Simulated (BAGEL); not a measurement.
# HF/def2-SVP (density fitting with qzvpp-jkfit) run of C2HBrF2 (2-bromo-1,1-difluoroethene)

What is the energy change on altering one bond length of C2HBrF2 (2-bromo-1,1-difluoroethene) at HF/def2-SVP (density fitting with qzvpp-jkfit)? 

The results are computed with BAGEL 1.2.2.

6 further runs of the same task are left out: 6 that didn't finish. Runs told in other sessions of the task aren't counted.

## 1. The molecule

The species is C2HBrF2 (6 atoms), meant as a singlet with charge 0. SMILES: `FC(F)=CBr`. The coordinates come from a GFN2-xTB relaxation.

Bond lengths: F1–C2 1.326 Å, C2–F3 1.318 Å, C2–C4 1.322 Å, C4–Br5 1.873 Å, C4–H6 1.076 Å. Angles: F1–C2–F3 110.4°, F1–C2–C4 123.0°, F3–C2–C4 126.6°, C2–C4–Br5 122.3°, C2–C4–H6 121.3°, Br5–C4–H6 116.4°.

## 2. A single-point energy at HF/def2-SVP (density fitting with qzvpp-jkfit)

Contents of hf.json:

```json
{ "bagel": [

{
  "title": "molecule",
  "basis": "svp",
  "df_basis": "qzvpp-jkfit",
  "angstrom": "true",
  "geometry": [
    { "atom": "F", "xyz": [    0.878800,   -0.883860,    1.362300 ] },
    { "atom": "C", "xyz": [    0.254240,   -0.583110,    0.232500 ] },
    { "atom": "F", "xyz": [    0.139890,   -1.653530,   -0.528350 ] },
    { "atom": "C", "xyz": [   -0.177000,    0.633830,   -0.050370 ] },
    { "atom": "Br", "xyz": [   -1.058630,    1.037130,   -1.653400 ] },
    { "atom": "H", "xyz": [   -0.037290,    1.449540,    0.637320 ] }
  ]
},
{
  "title": "hf"
},
{
  "title": "print",
  "file": "orbitals.molden",
  "orbitals": "true"
}

]}
```

The run is started by

```console
$ BAGEL_NUM_THREADS=1 BAGEL hf.json > hf.out
```

The log of the run:

```text
* using 1 threads per process

  ===============================================================
  ===============================================================

  *** Geometry ***

  { "atom" : "F", "xyz" : [      1.660691,     -1.670253,      2.574374 ] },
  { "atom" : "C", "xyz" : [      0.480444,     -1.101918,      0.439361 ] },
  { "atom" : "F", "xyz" : [      0.264354,     -3.124719,     -0.998437 ] },
  { "atom" : "C", "xyz" : [     -0.334482,      1.197765,     -0.095186 ] },
  { "atom" : "Br", "xyz" : [     -2.000521,      1.959892,     -3.124473 ] },
  { "atom" : "H", "xyz" : [     -0.070468,      2.739234,      1.204360 ] },

  Number of auxiliary basis functions:      588

  Since a DF basis is specified, we compute 2- and 3-index integrals:
    o Being stored without compression. Storage requirement is 0.041 GB

  Number of basis functions:       93
  Number of electrons      :       66

    * METHOD: MOLECULE                             0.30

  *** RHF ***

  === Nuclear Repulsion ===
   309.5035609638

      * DIIS with orbital gradients will be used.

  === RHF iteration (svp) ===
      0      -2846.88441500          0.01453293           0.12
      1      -2846.98544800          0.00892415           0.12
      2      -2847.02788531          0.00117340           0.12
      3      -2847.02929535          0.00027745           0.12
      4      -2847.02938372          0.00012273           0.11
      5      -2847.02939975          0.00003725           0.11
      6      -2847.02940247          0.00001754           0.11
      7      -2847.02940287          0.00000463           0.12
      8      -2847.02940289          0.00000221           0.11
      9      -2847.02940290          0.00000089           0.12
     10      -2847.02940290          0.00000031           0.13
     11      -2847.02940290          0.00000013           0.12
     12      -2847.02940290          0.00000005           0.12
     13      -2847.02940290          0.00000002           0.12
     14      -2847.02940290          0.00000001           0.12
    * SCF iteration converged.

    * Permanent dipole moment:
           (   -0.026722,    -0.379716,    -0.241568) a.u.

    * METHOD: HF                                   2.00

    * METHOD: PRINT                                0.01

  ===============================================================
```

Run time: 2.5 s. Hardware: 1 thread of Arm Neoverse V2, shared host; peak memory 0.17 GiB.

## 3. The distorted shape at the same level

Contents of input.json:

```json
{ "bagel" : [

{
  "title" : "molecule",
  "basis" : "svp",
  "df_basis" : "qzvpp-jkfit",
  "angstrom" : true,
  "geometry" : [
    { "atom" : "F", "xyz" : [       1.011040,      -0.944353,       1.602746 ] },
    { "atom" : "C", "xyz" : [       0.386480,      -0.643603,       0.472946 ] },
    { "atom" : "F", "xyz" : [       0.272130,      -1.714023,      -0.287904 ] },
    { "atom" : "C", "xyz" : [      -0.044760,       0.573337,       0.190076 ] },
    { "atom" : "Br", "xyz" : [      -1.058630,       1.037130,      -1.653400 ] },
    { "atom" : "H", "xyz" : [       0.094950,       1.389047,       0.877766 ] }
  ]
},

{
  "title" : "hf"
},

{
  "title" : "print",
  "file" : "orbitals.molden",
  "orbitals" : true
}

]}
```

The run is started by

```console
$ BAGEL_NUM_THREADS=1 BAGEL input.json > input.out
```

The log of the run:

```text
* using 1 threads per process

  ===============================================================
  ===============================================================

  *** Geometry ***

  { "atom" : "F", "xyz" : [      1.910589,     -1.784569,      3.028751 ] },
  { "atom" : "C", "xyz" : [      0.730341,     -1.216233,      0.893738 ] },
  { "atom" : "F", "xyz" : [      0.514251,     -3.239034,     -0.544060 ] },
  { "atom" : "C", "xyz" : [     -0.084584,      1.083450,      0.359192 ] },
  { "atom" : "Br", "xyz" : [     -2.000521,      1.959892,     -3.124473 ] },
  { "atom" : "H", "xyz" : [      0.179429,      2.624918,      1.658737 ] },

  Number of auxiliary basis functions:      588

  Since a DF basis is specified, we compute 2- and 3-index integrals:
    o Being stored without compression. Storage requirement is 0.041 GB

  Number of basis functions:       93
  Number of electrons      :       66

    * METHOD: MOLECULE                             0.33

  *** RHF ***

  === Nuclear Repulsion ===
   292.1165454116

      * DIIS with orbital gradients will be used.

  === RHF iteration (svp) ===
      0      -2846.86033245          0.01458908           0.14
      1      -2846.96005646          0.00910209           0.14
      2      -2847.00402774          0.00116121           0.14
      3      -2847.00541330          0.00028801           0.14
      4      -2847.00550138          0.00013376           0.14
      5      -2847.00551849          0.00003622           0.14
      6      -2847.00552127          0.00001614           0.14
      7      -2847.00552169          0.00000458           0.15
      8      -2847.00552173          0.00000227           0.14
      9      -2847.00552173          0.00000102           0.14
     10      -2847.00552174          0.00000040           0.14
     11      -2847.00552174          0.00000018           0.14
     12      -2847.00552174          0.00000006           0.14
     13      -2847.00552174          0.00000003           0.14
     14      -2847.00552174          0.00000001           0.14
     15      -2847.00552174          0.00000001           0.14
    * SCF iteration converged.

    * Permanent dipole moment:
           (   -0.110323,    -0.310403,    -0.378342) a.u.

    * METHOD: HF                                   2.54

    * METHOD: PRINT                                0.01

  ===============================================================
```

Wall time 3.3 s (1 thread of Arm Neoverse V2, shared host); peak memory 0.16 GiB.

## 4. Results

Level: HF/def2-SVP (density fitting with qzvpp-jkfit).

| quantity | value |
| --- | --- |
| first shape: total energy | -2847.02940 Eh |
| first shape: dipole moment | 1.15 D |
| first shape: HOMO energy | -10.22 eV |
| first shape: LUMO energy | 4.21 eV |
| first shape: HOMO–LUMO gap | 14.43 eV |
| distorted shape: total energy | -2847.00552 Eh |
| distorted shape: dipole moment | 1.28 D |
| distorted shape: HOMO energy | -10.77 eV |
| distorted shape: LUMO energy | 1.85 eV |
| distorted shape: HOMO–LUMO gap | 12.62 eV |
| energy change with the C4–Br5 bond stretched from 1.873 to 2.154 Å | 0.650 eV |

With the C4–Br5 bond stretched from 1.873 to 2.154 Å the energy rises by 0.65 eV (62.7 kJ/mol). The first shape isn't relaxed at this level, so the change isn't measured from a minimum.
